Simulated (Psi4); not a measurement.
# CuNH2 (SMILES [NH2][Cu]) at M06-L/cc-pVTZ (sweep point 8)

What is the vertical ionisation energy of CuNH2 at M06-L/cc-pVTZ (sweep point 8)? 

The results are computed with Psi4 1.11.

3 further runs of the same task are left out: 3 that didn't finish.

## (1) The structure to begin with

The species is CuNH2 (4 atoms), meant as a singlet with charge 0. As SMILES, `[NH2][Cu]`. The coordinates come from a PBE0-D4/def2-TZVP relaxation.

Bond lengths: N1–Cu2 1.830 Å, N1–H3 1.019 Å, N1–H4 1.019 Å. Angles: Cu2–N1–H3 107.0°, Cu2–N1–H4 107.0°, H3–N1–H4 104.5°.

## (2) The energy at M06-L/cc-pVTZ (sweep point 8)

Input file calc.inp:

```
memory 1600 mb

molecule {
  0 1
  N     -0.277300     0.250900     0.117500
  Cu     1.383600    -0.301600     0.652600
  H     -0.862400    -0.581500     0.055500
  H     -0.188400     0.571900    -0.845900
  units angstrom
  symmetry c1
}

set {
  basis cc-pVTZ
  puream true
  scf_type pk
  dft_radial_points 99
  dft_spherical_points 590
}

E, wfn = energy("m06-l", return_wfn=True)
```

Run with:

```bash
$ psi4 -i calc.inp -o calc.out -n 1
```

calc.out:

```text
[...]
  Running in c1 symmetry.
[...]
  Nuclear repulsion =   79.397725323578655
[...]
  Multiplicity = 1
[...]
  Nalpha       = 19
  Nbeta        = 19
[...]
    Number of basis functions: 126
[...]
   @RKS iter   1: -1693.07720842934941    9.33008e-01   3.75377e-02 ADIIS/DIIS
[...]
   @RKS iter  14: -1696.45515754521944   -7.68978e-09   2.15863e-07 DIIS
[...]
    Orbital Energies [Eh]
    ---------------------
    Doubly Occupied:
       1A   -322.397857     2A    -38.703847     3A    -33.818497
       4A    -33.816445     5A    -33.815820     6A    -14.135178
       7A     -4.292743     8A     -2.751040     9A     -2.742257
      10A     -2.740690    11A     -0.765270    12A     -0.398524
      13A     -0.316836    14A     -0.244135    15A     -0.215878
      16A     -0.211447    17A     -0.211355    18A     -0.197970
      19A     -0.179436
[...]
  @RKS Final Energy: -1696.45515754521944
   => Energetics <=
    Nuclear Repulsion Energy =             79.3977253235786549
    One-Electron Energy =               -2521.7037296049575161
    Two-Electron Energy =                 820.6590816068076037
    DFT Exchange-Correlation Energy =     -74.8082348706479934
    Empirical Dispersion Energy =           0.0000000000000000
    VV10 Nonlocal Energy =                  0.0000000000000000
    Total Energy =                      -1696.4551575452194356
[...]
 Multipole Moments:
 ------------------------------------------------------------------------------------
     Multipole            Electronic (a.u.)      Nuclear  (a.u.)        Total (a.u.)
 ------------------------------------------------------------------------------------
 L = 1.  Multiply by 2.5417464519 to convert [e a0] to [Debye]
 Dipole X            :          5.3967819           -4.5308784            0.8659035
 Dipole Y            :         -1.3377366            0.8489829           -0.4887537
 Dipole Z            :          2.3241119           -2.3019292            0.0221827
 Magnitude           :                                                    0.9945658
[...]
```

It took 2.3 min on 1 thread of Intel Xeon Platinum 8488C (Sapphire Rapids), shared host; peak memory 1.8 GiB.

## (3) The doublet cation, same level

Input file job.in:

```
memory 1.6 GB

molecule {
  1 2
  N     -0.277300     0.250900     0.117500
  Cu     1.383600    -0.301600     0.652600
  H     -0.862400    -0.581500     0.055500
  H     -0.188400     0.571900    -0.845900
  symmetry c1
}

set globals {
  reference            uks
  puream               true
  scf_type             pk
  dft_radial_points    99
  dft_spherical_points 590
  maxiter              150
}

energy_value = energy("m06-l/cc-pVTZ")
```

Run with:

```bash
$ psi4 -i job.in -o job.out -n 1
```

job.out:

```text
[...]
  Running in c1 symmetry.
[...]
  Nuclear repulsion =   79.397725323578655
[...]
  Multiplicity = 2
[...]
  Nalpha       = 19
  Nbeta        = 18
[...]
    Number of basis functions: 126
[...]
   @UKS iter   1: -1692.94042618779326    1.06979e+00   3.72248e-02 DIIS/ADIIS
[...]
   @UKS iter  15: -1696.15322663577922   -3.15313e-08   2.76763e-07 DIIS
[...]
   @S^2 Observed:                7.577807893E-01
[...]
    Orbital Energies [Eh]
    ---------------------
    Alpha Occupied:
       1A   -322.688466     2A    -38.994974     3A    -34.113103
       4A    -34.106090     5A    -34.102221     6A    -14.458129
       7A     -4.591664     8A     -3.056577     9A     -3.041373
      10A     -3.033017    11A     -1.080510    12A     -0.691670
      13A     -0.615691    14A     -0.568613    15A     -0.507862
      16A     -0.506807    17A     -0.503459    18A     -0.498852
      19A     -0.483608
    Alpha Virtual:
      20A     -0.313806    21A     -0.188461    22A     -0.185057
      23A     -0.155670    24A     -0.104666    25A     -0.089414
[...]
  @UKS Final Energy: -1696.15322663577922
   => Energetics <=
    Nuclear Repulsion Energy =             79.3977253235786549
    One-Electron Energy =               -2510.6227542995111435
    Two-Electron Energy =                 809.6481892707346333
    DFT Exchange-Correlation Energy =     -74.5763869305811937
    Empirical Dispersion Energy =           0.0000000000000000
    VV10 Nonlocal Energy =                  0.0000000000000000
    Total Energy =                      -1696.1532266357792196
[...]
 Multipole Moments:
 ------------------------------------------------------------------------------------
     Multipole            Electronic (a.u.)      Nuclear  (a.u.)        Total (a.u.)
 ------------------------------------------------------------------------------------
 L = 1.  Multiply by 2.5417464519 to convert [e a0] to [Debye]
 Dipole X            :          4.6106599           -4.5308784            0.0797815
 Dipole Y            :         -1.2452082            0.8489829           -0.3962253
 Dipole Z            :          1.8546181           -2.3019292           -0.4473111
 Magnitude           :                                                    0.6028655
[...]
```

It took 2.7 min on 1 thread of Intel Xeon Platinum 8488C (Sapphire Rapids), shared host; peak memory 1.8 GiB.

## (4) What came out

At M06-L/cc-pVTZ (sweep point 8):

```
                                          quantity           value
                       singlet CuNH2: total energy  -1696.45516 Eh
                      singlet CuNH2: dipole moment          2.53 D
                        singlet CuNH2: HOMO energy        -4.88 eV
                        singlet CuNH2: LUMO energy        -2.38 eV
                      singlet CuNH2: HOMO–LUMO gap         2.50 eV
                      doublet cation: total energy  -1696.15323 Eh
doublet cation: HOMO energy (highest over α and β)       -12.98 eV
 doublet cation: LUMO energy (lowest over α and β)       -11.51 eV
                              doublet cation: ⟨S²⟩           0.758
vertical ionisation energy (to the doublet cation)        8.216 eV
```

The vertical ionisation energy comes to 8.22 eV (793 kJ/mol). −ε(HOMO) before ionisation, 4.88 eV, is 3.33 eV below this ionisation energy.
